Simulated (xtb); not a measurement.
# AuNH4O (SMILES [NH3+][Au-][OH]) at GFN1-xTB

What is the vertical singlet–triplet gap of AuNH4O at GFN1-xTB? 

Program for the calculation: xtb 6.7.1.

15 further runs of the same task are left out: 15 set aside as unsound or not needed.

## (1) The molecule

AuNH4O: 7 atoms, total charge 0, spin state singlet. As SMILES, `[NH3+][Au-][OH]`. Geometry: relaxed at PBE0-D4/def2-TZVP. This is one conformer, not always the lowest.

Bond lengths: N1–Au2 2.071 Å, Au2–O3 1.948 Å, N1–H4 1.015 Å, N1–H5 1.015 Å, N1–H6 1.015 Å, O3–H7 0.961 Å. Angles: N1–Au2–O3 176.7°, Au2–N1–H4 111.0°, Au2–N1–H5 110.7°, Au2–N1–H6 111.3°, Au2–O3–H7 108.0°, H4–N1–H5 107.8°, H4–N1–H6 107.9°, H5–N1–H6 107.9°.

## (2) Energy and forces at GFN1-xTB

coord

```
$coord angs
    -1.1494000     0.6525000    -0.2236000  N
     0.6981000    -0.2368000     0.0703000  Au
     2.4826000    -0.9813000     0.3059000  O
    -1.8422000    -0.0331000    -0.5053000  H
    -1.0968000     1.3578000    -0.9516000  H
    -1.4817000     1.1018000     0.6234000  H
     2.3895000    -1.8609000     0.6808000  H
$end
```

Command:

```console
$ xtb --gfn 1 --grad -- coord > run.log 2> xtb.err
```

The log of the run:

```text
* xtb version 6.7.1
[...]
          :  # basis functions                  26          :
[...]
          :  # electrons                        26          :
[...]
          :  Hamiltonian                  GFN1-xTB          :
[...]
          :  net charge                          0          :
          :  unpaired electrons                  0          :
[...]
   *** convergence criteria satisfied after 10 iterations ***
[...]
         ::                     SUMMARY                     ::
         :::::::::::::::::::::::::::::::::::::::::::::::::::::
         :: total energy             -14.012621184289 Eh    ::
         :: gradient norm              0.024042869444 Eh/a0 ::
         :: HOMO-LUMO gap              4.944263385714 eV    ::
         ::.................................................::
         :: SCC energy               -14.085497038817 Eh    ::
         :: -> electrostatic           0.116177414848 Eh    ::
         :: repulsion energy           0.074391606651 Eh    ::
         :: dispersion energy         -0.001515752122 Eh    ::
         :: halogen bond corr.         0.000000000000 Eh    ::
         :: add. restraining           0.000000000000 Eh    ::
         :: total charge              -0.000000000000 e     ::
         :::::::::::::::::::::::::::::::::::::::::::::::::::::
[...]
        13        2.0000           -0.3743782             -10.1873 (HOMO)
        14                         -0.1926798              -5.2431 (LUMO)
[...]
     #   Z sym  total        # sym  WBO       # sym  WBO       # sym  WBO
 ---------------------------------------------------------------------------
     1   7 N    3.227 --     4 H    0.960     5 H    0.959     6 H    0.959
                             2 Au   0.308
     2  79 Au   1.274 --     3 O    0.955     1 N    0.308
     3   8 O    1.903 --     2 Au   0.955     7 H    0.907
     4   1 H    0.966 --     1 N    0.960
     5   1 H    0.965 --     1 N    0.959
     6   1 H    0.966 --     1 N    0.959
     7   1 H    0.919 --     3 O    0.907
 ---------------------------------------------------------------------------
[...]
          | TOTAL ENERGY              -14.012621184289 Eh   |
          | GRADIENT NORM               0.024042869444 Eh/α |
          | HOMO-LUMO GAP               4.944263385714 eV   |
           -------------------------------------------------
[...]
```

Standard error:

```text
normal termination of xtb
```

Wall time 0.038 s (1 thread of Intel Xeon Platinum 8488C (Sapphire Rapids), shared host).

## (3) The triplet, same level

.CHRG

```
0
```

.UHF

```
2
```

coord

```
$coord
     -2.172051207645      1.233046296318     -0.422542761466  n
      1.319217807601     -0.447487146311      0.132847746561  au
      4.691434076996     -1.854388246095      0.578067221523  o
     -3.481253466786     -0.062549934725     -0.954878610773  h
     -2.072651613490      2.565870132017     -1.798263380194  h
     -2.800007198858      2.082100244113      1.178055266092  h
      4.515500574793     -3.516591345316      1.286525545645  h
$end
```

Command:

```console
$ xtb coord --gfn 1 --grad --json --parallel 1 > coord.out
```

The log of the run:

```text
* xtb version 6.7.1
[...]
          :  # basis functions                  26          :
[...]
          :  # electrons                        26          :
[...]
          :  Hamiltonian                  GFN1-xTB          :
[...]
          :  net charge                          0          :
          :  unpaired electrons                  2          :
[...]
   *** convergence criteria satisfied after 17 iterations ***
[...]
         ::                     SUMMARY                     ::
         :::::::::::::::::::::::::::::::::::::::::::::::::::::
         :: total energy             -13.826072993934 Eh    ::
         :: gradient norm              0.024997270593 Eh/a0 ::
         :: HOMO-LUMO gap              0.161976032040 eV    ::
         ::.................................................::
         :: SCC energy               -13.898948848460 Eh    ::
         :: -> electrostatic           0.107517486145 Eh    ::
         :: repulsion energy           0.074391606649 Eh    ::
         :: dispersion energy         -0.001515752122 Eh    ::
         :: halogen bond corr.         0.000000000000 Eh    ::
         :: add. restraining           0.000000000000 Eh    ::
         :: total charge              -0.000000000253 e     ::
         :::::::::::::::::::::::::::::::::::::::::::::::::::::
[...]
        14        0.9533           -0.1858576              -5.0574 (HOMO)
        15        0.0374           -0.1799051              -4.8955 (LUMO)
[...]
     #   Z sym  total        # sym  WBO       # sym  WBO       # sym  WBO
 ---------------------------------------------------------------------------
     1   7 n    3.256 --     5 h    0.958     6 h    0.957     4 h    0.949
                             2 au   0.336
     2  79 au   1.489 --     3 o    0.939     1 n    0.336
     3   8 o    1.907 --     2 au   0.939     7 h    0.907
     4   1 h    1.065 --     1 n    0.949
     5   1 h    1.008 --     1 n    0.958
     6   1 h    0.981 --     1 n    0.957
     7   1 h    0.975 --     3 o    0.907
 ---------------------------------------------------------------------------
[...]
          | TOTAL ENERGY              -13.826072993934 Eh   |
          | GRADIENT NORM               0.024997270593 Eh/α |
          | HOMO-LUMO GAP               0.161976032040 eV   |
           -------------------------------------------------
[...]
```

Standard error:

```text
normal termination of xtb
```

It took 0.039 s on 1 thread of Intel Xeon Platinum 8488C (Sapphire Rapids), shared host.

## (4) Outcome

Level: GFN1-xTB.

```
                                        quantity         value
                           singlet: total energy  -14.01262 Eh
                          singlet: dipole moment        8.74 D
                            singlet: HOMO energy     -10.19 eV
                            singlet: LUMO energy      -5.24 eV
                          singlet: HOMO–LUMO gap       4.94 eV
                      singlet: dispersion energy  -3.98 kJ/mol
               singlet: largest force on an atom    0.581 eV/Å
                           triplet: total energy  -13.82607 Eh
                          triplet: dipole moment        7.43 D
            triplet: HOMO energy (partly filled)      -5.06 eV
                            triplet: LUMO energy      -4.90 eV
                      triplet: dispersion energy  -3.98 kJ/mol
               triplet: largest force on an atom    0.846 eV/Å
vertical energy of the triplet above the singlet      5.076 eV
```

**Reading.** The method runs without spin polarisation, so open shells lack the exchange term that lowers high spin: such gaps come out too high and can have the wrong sign. The largest force (singlet) is 0.58 eV/Å: the shape isn't a stationary point for this species at this level. At this shape the triplet lies 5.08 eV (117 kcal/mol) above the singlet.
